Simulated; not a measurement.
# In2Se2 sheet: levels of theory

The task, for In2Se2 sheet: compare levels of theory; the runs are relaxing the atoms and single point.

Program: an electronic-structure code. Level of theory: DFT LDA, scalar-relativistic, plane waves, PAW, and further levels as typed in the inputs. These are calculated values, not measurements.

## 1. The structure to begin with

The structure is hexagonal, space group P-6m2 (No. 187). Conventional cell: a = 4.000 Å, b = 4.000 Å, c = 23.380 Å, α = 90.00°, β = 90.00°, γ = 120.00°. Se (site symmetry 3m) has 3 In at 2.65 Å as nearest neighbours. In (site symmetry 3m) has 3 Se at 2.65 Å and 1 In at 2.79 Å as nearest neighbours.

Structure file:

```
CELL_PARAMETERS angstrom
4.00000 0.00000 0.00000
-2.00000 3.46410 0.00000
0.00000 0.00000 23.38000
ATOMIC_POSITIONS crystal
Se 0.33333 0.66667 0.38494
In 0.00000 0.00000 0.44033
In 0.00000 0.00000 0.55967
Se 0.33333 0.66667 0.61506
```

## 2. Relaxing the atoms: In2Se2 sheet, no spin

Contents of input.yaml:

```yaml
crystal:
  lattice:
    - [4.0, 0.0, 0.0]
    - [-2.0, 3.4641016151, 0.0]
    - [0.0, 0.0, 23.38]
  atoms:
    - { symbol: Se, position: [0.3333333333, 0.6666666667, 0.3849443969] }
    - { symbol: In, position: [0.0, 0.0, 0.4403336185] }
    - { symbol: In, position: [0.0, 0.0, 0.5596663815] }
    - { symbol: Se, position: [0.3333333333, 0.6666666667, 0.6150556031] }
  periodic: [true, true, false]
scf:
  occupations: { method: gaussian, width: 0.02 }
  n_extra_bands: 6
output:
  forces: true
  stress: false
  write_density: true
  write_potential: true
  elf: true
  volumetric_format: npy
kpoints:
  mp_grid: { grid: [12, 12, 1] }
hamiltonian:
  xc: lda
relax:
  f_tol: 0.005
  max_steps: 100
```

Command:

```console
dft run input.yaml --threads 8 --pin off --max-ram 24576MiB --backend cpu --events-out ev --progress --plain --runs-dir out
```

What it wrote, cut to the lines that bear on the results:

```text
Warning: crystal.periodic: the lattice vector that does not repeat stood 0.000° off the slab's normal, 23.380 Å along it as the deck builds it. The run solves the slab on a vector along the normal, 34.560 Å long, with every atom where it was (on the deck's vector they left 18.00 Å outside [...]
Warning: RAYON_NUM_THREADS=8 ignored (pool sized by the plan → 8); use --threads N
[...]
scf.n_extra_bands = 6 over 29 filled bands (N_el = 58.0): the run solves 35 bands
[...]
Pseudopotentials: kind: paw
Pseudopotential: Se, paw, valence charge 16, recommended cutoff 420 eV (normal), Se.paw
Pseudopotential: In, paw, valence charge 13, recommended cutoff 420 eV (normal), In.paw
Functional definition: SPW92
[...]
Crystal: 4 atoms, lattice volume = 478.877 Å³
Basis set: ecut = 420 eV, 9463 PW (Γ)
Bands: 35, of which v1, the nominal top of the filled ones, is band 29 counted from 1 (28 counted from 0)
Symmetry: 12 space group operations
Space group: P-6m2 (ITA 187), of the structure as read, at distance tolerance 7.8e-5 Å
k-points: 19 of 144 (time reversal used)
[...]
SCF iter   1: F=—  HF=-21682.595844 eV  |F-HF|=—  |Δ(HF+E_count)|=         —  Δρ=3.52e-3  dr2=8.29e-2  ethr=1.77e-3  ⟨swp⟩=13.8  Hψ=4068  notcnv=0  defer=1
[...]
relax step   1: F+E_penalty+E_count = -21682.57728323 eV  Δ(F+E_penalty+E_count) = +0.000e0 eV  max|allowed force component| = 3.216e-1 eV/Å  Δτ_max = 0.0000 Å  (6 SCF iters, dr2 threshold 6.25e-7 eV, accepted)
[...]
relax step   4: F+E_penalty+E_count = -21682.59921993 eV  Δ(F+E_penalty+E_count) = -7.961e-4 eV  max|allowed force component| = 5.729e-3 eV/Å  Δτ_max = 0.0096 Å  (5 SCF iters, dr2 threshold 3.91e-7 eV, accepted)
[...]
relax step   5: F+E_penalty+E_count = -21682.59922249 eV  Δ(F+E_penalty+E_count) = -2.556e-6 eV  max|allowed force component| = 6.352e-5 eV/Å  Δτ_max = 0.0005 Å  (4 SCF iters, accepted)
NSCF: frozen V_eff on 19 k-points
[...]
WARN: The output density's exchange-correlation potential varies sharply where the density is thin. Do not read a vacuum level from v_tot or v_xc, or from such a field of the output density. On a cell that repeats whose density bears no net charge and no dipole along the vacuum's axis use [...]
SCF converged after 4 iterations
Free energy (F): -21682.599222 eV
[...]
E sigma→0 (E₀):  -21682.599222 eV
Fermi energy:    -5.393087 eV
[...]
--- Forces (eV/Å), atoms counted from 1 ---
  atom   1  Se    -0.00000000     0.00000000     0.00006352
  atom   2  In     0.00000000    -0.00000000    -0.00001855
  atom   3  In     0.00000000    -0.00000000     0.00001855
  atom   4  Se    -0.00000000     0.00000000    -0.00006352
[...]
--- Band table (eV; the first three rows and the last of 19) ---
[...]
  ° read free of the cell's end (the report's vacuum.weakly_bound_levels)
--- Relaxed structure (5 steps of the walk, 4 accepted, 0 SCFs on fresh bases) ---
  F+E_penalty+E_count = -21682.59922249 eV   max|allowed force component| = 6.352e-5 eV/Å
  cell:  # Å, volume = 478.8774 Å³
    - [3.9999999999782023, 0.0, 0.0]
    - [-1.9999999999891012, 3.4641016151188775, 0.0]
    - [0.0, 0.0, 34.560000001912]
  atoms:
    - { symbol: Se, position: [0.33333333333333337, 0.6666666666666667, 0.2624875627279294] }
    - { symbol: In, position: [-3.0814879110195774e-33, -3.700743415524895e-17, 0.2986054386122314] }
    - { symbol: In, position: [-3.0814879110195774e-33, -3.700743415524895e-17, 0.3778991909799713] }
    - { symbol: Se, position: [0.33333333333333337, 0.6666666666666667, 0.4140170668642732] }
```

Wall time 23 s (8 threads of Intel Xeon Platinum 8259CL at 2.50GHz (Skylake/Cascade Lake), shared host); peak memory 1.3 GiB.

The steps of the relaxation:

```
step  energy from step 1 (eV/cell)  largest force component (eV/Å)
   1                        0.0000                          0.3216
   2                        0.0559                          0.4568
   3                       -0.0211                          0.0791
   4                       -0.0219                          0.0057
   5                       -0.0219                          0.0001
```

Step 1 is the start. Step 2 was tried and not accepted.

Density in a lattice plane of the grid's cell (edges 4.00 and 34.56 Å, at 0.667 of the third edge), which holds Se.

Ten even steps from ' ' (-0.01 e/Å³) to '@' (9.29 e/Å³):
```
            
            
            
            
            
            
            
            
            
            
            
  ..##..    
            
            
  ..@@..    
            
            
            
            
            
```
Columns run along the first of these edges and rows up along the second, over one cell in 6 and 20 even steps from the bottom left corner. Atoms in the plane (fractional): Se at (0.33, 0.26), Se at (0.33, 0.41).

ELF in the same plane.

Values, 12 rows by 6 columns:
```
0.00 0.00 0.00 0.00 0.00 0.00
0.00 0.00 0.00 0.00 0.00 0.00
0.00 0.00 0.00 0.00 0.00 0.00
0.00 0.00 0.00 0.00 0.00 0.00
0.00 0.00 0.00 0.00 0.00 0.00
0.00 0.03 0.06 0.03 0.00 0.00
0.59 0.73 0.17 0.75 0.58 0.11
0.29 0.06 0.02 0.05 0.29 0.44
0.56 0.81 0.61 0.82 0.55 0.06
0.00 0.01 0.02 0.01 0.00 0.00
0.00 0.00 0.00 0.00 0.00 0.00
0.00 0.00 0.00 0.00 0.00 0.00
```
Columns run along the first of these edges and rows up along the second, over one cell in 6 and 12 even steps from the bottom left corner. Atoms in the plane (fractional): Se at (0.33, 0.26), Se at (0.33, 0.41).

Both are smooth fields of the valence electrons: close to the nuclei they are not physical.

Outside the cores ELF peaks at 0.88 beside Se, off the lines to its neighbours, 0.9 Å from Se; 0.80 on the Se–In line, 0.9 Å from Se; 0.80 in the shell around Se, 0.8 Å from Se.

## 3. Single point

It takes the final geometry of step 2.

Contents of input.yaml:

```yaml
crystal:
  lattice:
    - [4.0, 0.0, 0.0]
    - [-2.0, 3.4641016151, 0.0]
    - [0.0, 0.0, 34.5600000019]
  atoms:
    - { symbol: Se, position: [0.3333333333, 0.6666666667, 0.2624875627] }
    - { symbol: In, position: [0.0, 0.0, 0.2986054386] }
    - { symbol: In, position: [0.0, 0.0, 0.377899191] }
    - { symbol: Se, position: [0.3333333333, 0.6666666667, 0.4140170669] }
  periodic: [true, true, false]
scf:
  occupations: { method: gaussian, width: 0.01 }
  n_extra_bands: 6
output:
  eigenvalues: true
  eigenstates:
    kpoints:
      - [0.0, 0.0, 0.0]
      - [0.016667, 0.016667, 0.0]
      - [0.033333, 0.033333, 0.0]
      - [0.05, 0.05, 0.0]
      - [0.066667, 0.066667, 0.0]
      - [0.083333, 0.083333, 0.0]
      - [0.1, 0.1, 0.0]
      - [0.133333, 0.133333, 0.0]
      - [0.166667, 0.166667, 0.0]
      - [0.05, 0.0, 0.0]
      - [0.1, 0.0, 0.0]
      - [0.15, 0.0, 0.0]
    top_band: c3
    e_range: [-3, 4]
kpoints:
  mp_grid: { grid: [12, 12, 1] }
hamiltonian:
  xc: lda
```

Command:

```console
dft run input.yaml --threads 8 --pin off --max-ram 24576MiB --backend cpu --events-out ev --progress --plain --runs-dir out
```

What it wrote, cut to the lines that bear on the results:

```text
[...]
NSCF: frozen V_eff on 12 k-points
SCF converged after 7 iterations
Free energy (F): -21682.599222 eV
[...]
E sigma→0 (E₀):  -21682.599222 eV
Fermi energy:    -5.393170 eV
[...]
--- Band table (eV; the first three rows and the last of 19) ---
[...]
  ° read free of the cell's end (the report's vacuum.weakly_bound_levels)
```

Run time: 8.6 s. Hardware: 8 threads of Intel Xeon Platinum 8259CL at 2.50GHz (Skylake/Cascade Lake), shared host; peak memory 1.2 GiB.

## 4. Single point: LDA with spin-orbit coupling

It takes the final geometry of step 2.

input.yaml: that of step 3 with these lines changed.

```diff
@@ -13,3 +13,3 @@
   occupations: { method: gaussian, width: 0.01 }
-  n_extra_bands: 6
+  n_extra_bands: 8
 output:
@@ -36 +36,5 @@
   xc: lda
+  pseudopotentials: { kind: paw_fr }
+magnetization:
+  noncollinear: true
+  spin_orbit: true
```

Command:

```console
dft run input.yaml --threads 8 --pin off --max-ram 24576MiB --backend cpu --events-out ev --progress --plain --runs-dir out
```

What it wrote, cut to the lines that bear on the results:

```text
[...]
NSCF: frozen V_eff on 12 k-points
SCF converged after 8 iterations
Magnetization: |M| = 0.0000 μB,  M = (+0.0000, +0.0000, +0.0000) μB
Absolute magnetization: 0.0000 μB (∫|m|)
  site 0: m = (+0.0000, +0.0000, +0.0000) μB, |m| = 0.0000 μB  (R = 1.08 Å)
  site 1: m = (+0.0000, +0.0000, +0.0000) μB, |m| = 0.0000 μB  (R = 1.08 Å)
  site 2: m = (+0.0000, +0.0000, +0.0000) μB, |m| = 0.0000 μB  (R = 1.08 Å)
  site 3: m = (+0.0000, +0.0000, +0.0000) μB, |m| = 0.0000 μB  (R = 1.08 Å)
Free energy (F): -21686.595155 eV
[...]
E sigma→0 (E₀):  -21686.595155 eV
Fermi energy:    -5.373701 eV
[...]
--- Band table (eV; the first three rows and the last of 19) ---
[...]
```

Run time: 51 s. Hardware: 8 threads of Intel Xeon Platinum 8259CL at 2.50GHz (Skylake/Cascade Lake), shared host; peak memory 4.4 GiB.

## 5. Single point: PBE, no spin

It takes the final geometry of step 2.

input.yaml: that of step 4 with these lines changed.

```diff
@@ -13,3 +13,3 @@
   occupations: { method: gaussian, width: 0.01 }
-  n_extra_bands: 8
+  n_extra_bands: 6
 output:
@@ -32,2 +32,6 @@
     e_range: [-3, 4]
+  write_density: true
+  write_potential: true
+  elf: true
+  volumetric_format: npy
 kpoints:
@@ -35,6 +39,2 @@
 hamiltonian:
-  xc: lda
-  pseudopotentials: { kind: paw_fr }
-magnetization:
-  noncollinear: true
-  spin_orbit: true
+  xc: pbe
```

Command:

```console
dft run input.yaml --threads 8 --pin off --max-ram 24576MiB --backend cpu --events-out ev --progress --plain --runs-dir out
```

What it wrote, cut to the lines that bear on the results:

```text
Warning: RAYON_NUM_THREADS=8 ignored (pool sized by the plan → 8); use --threads N
scf.n_extra_bands = 6 over 29 filled bands (N_el = 58.0): the run solves 35 bands
[...]
[... 3 set-up lines as earlier in the session ...]
Functional definition: PBE
[...]
Crystal: 4 atoms, lattice volume = 478.877 Å³
Basis set: ecut = 420 eV, 9463 PW (Γ)
Bands: 35, of which v1, the nominal top of the filled ones, is band 29 counted from 1 (28 counted from 0)
[... 2 set-up lines as earlier in the session ...]
k-points: 19 of 144 (time reversal used)
[...]
SCF iter   1: F=—  HF=-22135.863398 eV  |F-HF|=—  |Δ(HF+E_count)|=         —  Δρ=1.13e-3  dr2=1.36e-2  ethr=1.77e-3  ⟨swp⟩=14.2  Hψ=4082  notcnv=0
[...]
SCF iter   7: F=-22135.861900 eV  HF=-22135.861900 eV  |F-HF|=7.44e-9  |Δ(HF+E_count)|=   3.29e-7  Δρ=1.13e-6  dr2=6.28e-9  ethr=1.72e-10  ⟨swp⟩=13.1  Hψ=2336  notcnv=0
[...]
NSCF: frozen V_eff on 12 k-points
WARN: The output density's exchange-correlation potential varies sharply where the density is thin. Do not read a vacuum level from v_tot or v_xc, or from such a field of the output density. On a cell that repeats whose density bears no net charge and no dipole along the vacuum's axis use [...]
SCF converged after 7 iterations
Free energy (F): -22135.861900 eV
[...]
E sigma→0 (E₀):  -22135.861900 eV
Fermi energy:    -5.083464 eV
[...]
--- Band table (eV; the first three rows and the last of 19) ---
[...]
  ° read free of the cell's end (the report's vacuum.weakly_bound_levels)
```

Run time: 12 s. Hardware: 8 threads of Intel Xeon Platinum 8259CL at 2.50GHz (Skylake/Cascade Lake), shared host; peak memory 1.3 GiB.

Density in a lattice plane of the grid's cell (edges 4.00 and 34.56 Å, at 0.667 of the third edge), which holds Se.

Values in e/Å³, 12 rows by 6 columns:
```
 0.00  0.00  0.00  0.00  0.00  0.00
 0.00  0.00  0.00  0.00  0.00  0.00
 0.00  0.00  0.00  0.00  0.00  0.00
 0.00  0.00  0.00  0.00  0.00  0.00
 0.00  0.00  0.00  0.00  0.00  0.00
 0.00  0.00  0.00  0.00  0.00  0.00
 0.21  2.41 35.26  1.95  0.22  0.07
 0.07  0.03  0.02  0.03  0.07  0.10
 0.15  1.18  9.28  1.06  0.16  0.04
 0.00  0.00  0.00  0.00  0.00  0.00
 0.00  0.00  0.00  0.00  0.00  0.00
 0.00  0.00  0.00  0.00  0.00  0.00
```
Columns run along the first of these edges and rows up along the second, over one cell in 6 and 12 even steps from the bottom left corner. Atoms in the plane (fractional): Se at (0.33, 0.26), Se at (0.33, 0.41).

ELF in the same plane.

Ten even steps from ' ' (0.00) to '@' (0.86):
```
            
            
            
            
            
            
            
            
            
            
--@@@@@@--  
++%%++%%++..
--      --==
::++**++::::
**@@**@@**  
  --==--    
            
            
            
            
```
Columns run along the first of these edges and rows up along the second, over one cell in 6 and 20 even steps from the bottom left corner. Atoms in the plane (fractional): Se at (0.33, 0.26), Se at (0.33, 0.41).

Both are smooth fields of the valence electrons: close to the nuclei they are not physical.

Maxima of ELF outside the ion cores: 0.88 beside Se, off the lines to its neighbours, 0.9 Å from Se; 0.80 on the Se–In line, 0.9 Å from Se; 0.57 between the atoms, 1.5 Å from In.

## 6. Single point: r2SCAN

It takes the final geometry of step 2.

input.yaml: that of step 5 with these lines changed.

```diff
@@ -32,6 +32,2 @@
     e_range: [-3, 4]
-  write_density: true
-  write_potential: true
-  elf: true
-  volumetric_format: npy
 kpoints:
@@ -39,2 +35,2 @@
 hamiltonian:
-  xc: pbe
+  xc: r2scan
```

Command:

```console
dft run input.yaml --threads 8 --pin off --max-ram 24576MiB --backend cpu --events-out ev --progress --plain --runs-dir out
```

What it wrote, cut to the lines that bear on the results:

```text
Warning: RAYON_NUM_THREADS=8 ignored (pool sized by the plan → 8); use --threads N
scf.n_extra_bands = 6 over 29 filled bands (N_el = 58.0): the run solves 35 bands
[...]
[... 1 set-up line as earlier in the session ...]
Pseudopotential: Se, paw, valence charge 16, recommended cutoff 500 eV (meta_gga), Se.paw
Pseudopotential: In, paw, valence charge 13, recommended cutoff 500 eV (meta_gga), In.paw
Functional definition: r2SCAN
[...]
Crystal: 4 atoms, lattice volume = 478.877 Å³
Basis set: ecut = 500 eV, 12229 PW (Γ), exchange–correlation on 120×120×1024 points (64 copies of the dense FFT grid, shifted against one another)
Bands: 35, of which v1, the nominal top of the filled ones, is band 29 counted from 1 (28 counted from 0)
[... 2 set-up lines as earlier in the session ...]
k-points: 19 of 144 (time reversal used)
[...]
SCF iter   1: F=—  HF=-22182.520290 eV  |F-HF|=—  |Δ(HF+E_count)|=         —  Δρ=2.69e-3  dr2=2.41e-2  dr2_τ=1.71e-2  ethr=1.77e-3  ⟨swp⟩=14.3  Hψ=4094  notcnv=0
[...]
SCF iter   7: F=-22182.539592 eV  HF=-22182.539592 eV  |F-HF|=2.08e-8  |Δ(HF+E_count)|=   4.65e-7  Δρ=2.37e-6  dr2=2.65e-8  dr2_τ=2.24e-9  ethr=1.72e-10  ⟨swp⟩=15.7  Hψ=2677  notcnv=0
[...]
NSCF: frozen V_eff on 12 k-points
SCF converged after 7 iterations
Free energy (F): -22182.539592 eV
[...]
E sigma→0 (E₀):  -22182.539592 eV
Fermi energy:    -5.157778 eV
[...]
--- Band table (eV; the first three rows and the last of 19) ---
[...]
  ° read free of the cell's end (the report's vacuum.weakly_bound_levels)
```

It took 20 s on 8 threads of Intel Xeon Platinum 8259CL at 2.50GHz (Skylake/Cascade Lake), shared host; peak memory 2.1 GiB.

## 7. Single point: HSE06, mesh 8×8×1

It takes the final geometry of step 2.

input.yaml: that of step 6 with these lines changed.

```diff
@@ -33,4 +33,4 @@
 kpoints:
-  mp_grid: { grid: [12, 12, 1] }
+  mp_grid: { grid: [8, 8, 1] }
 hamiltonian:
-  xc: r2scan
+  xc: hse06
```

Command:

```console
dft run input.yaml --threads 8 --pin off --max-ram 24576MiB --backend cpu --events-out ev --progress --plain --runs-dir out
```

What it wrote, cut to the lines that bear on the results:

```text
Warning: RAYON_NUM_THREADS=8 ignored (pool sized by the plan → 8); use --threads N
scf.n_extra_bands = 6 over 29 filled bands (N_el = 58.0): the run solves 35 bands
[...]
[... 3 set-up lines as earlier in the session ...]
Functional definition: HSE06
[...]
Crystal: 4 atoms, lattice volume = 478.877 Å³
Basis set: ecut = 420 eV, 9463 PW (Γ)
Bands: 35, of which v1, the nominal top of the filled ones, is band 29 counted from 1 (28 counted from 0)
[... 2 set-up lines as earlier in the session ...]
k-points: 10 of 64 (time reversal used)
[...]
SCF iter   1: F=—  HF=-22135.864301 eV  |F-HF|=—  |Δ(HF+E_count)|=         —  Δρ=1.18e-3  dr2=1.62e-2  ethr=1.77e-3  ⟨swp⟩=11.5  Hψ=1535  notcnv=0
[...]
SCF 2 stopped early in 7 iterations: F = -22146.937287 eV  dr2 = 1.32e-5
hybrid outer 1: dexx = +1.633e-2 eV, tail = 1.33e-4 eV
[...]
Frozen-core exchange: fock
[...]
SCF iter   4: F=-22146.937389 eV  HF=-22146.937389 eV  |F-HF|=4.79e-9  |Δ(HF+E_count)|=   2.45e-8  Δρ=1.68e-6  dr2=1.40e-8  ethr=2.77e-10  ⟨swp⟩=3.5  Hψ=774  notcnv=0  defer=4
[...]
hybrid outer 2: dexx = +1.071e-6 eV, tail = 7.03e-8 eV, Δε = 3.22e-3 eV (about 1.48e-4 eV left of the loop's levels)
NSCF: frozen V_eff on 12 k-points
hybrid SCF converged: 2 outer / 11 inner (+4 warm-up), last move |dexx| = 1.07e-6 eV, tail = 7.03e-8 eV
Stability not checked: this state was not tested for a lower state beside it, because the functional holds exact exchange (a hybrid, or Hartree-Fock), whose exchange loop this test does not read (fock_operator; see scf.lower_state_search)
Free energy (F): -22146.937389 eV
Frozen-core exchange: fock
[...]
E sigma→0 (E₀):  -22146.937389 eV
Fermi energy:    -5.228978 eV
[...]
--- Band table (eV; the first three rows and the last of 10) ---
[...]
  the weakly bound empty levels are not read free of the cell's end (exact_exchange)
```

Wall time 8.8 min (8 threads of Intel Xeon Platinum 8259CL at 2.50GHz (Skylake/Cascade Lake), shared host); peak memory 12 GiB.

## 8. Results

| step | level | k mesh | energy above the lowest (eV) | gap on the mesh (eV) | time |
| --- | --- | --- | --- | --- | --- |
| 2 | LDA | 12×12×1 | 0.000 | 1.45 | 23 s |
| 3 | LDA | 12×12×1 | 0.000 | 1.45 | 8.6 s |
| 4 | LDA with spin-orbit coupling | 12×12×1 | n/a | 1.43 | 51 s |
| 5 | PBE | 12×12×1 | n/a | 1.62 | 12 s |
| 6 | r2SCAN | 12×12×1 | n/a | 2.06 | 20 s |
| 7 | HSE06 | 8×8×1 | n/a | 2.43 | 8.8 min |

Energies compare only among runs of one formula, size, charge, level and basis; each such set counts from its lowest member.

The rows set the runs side by side; convergence of the settings was not tested in this session.
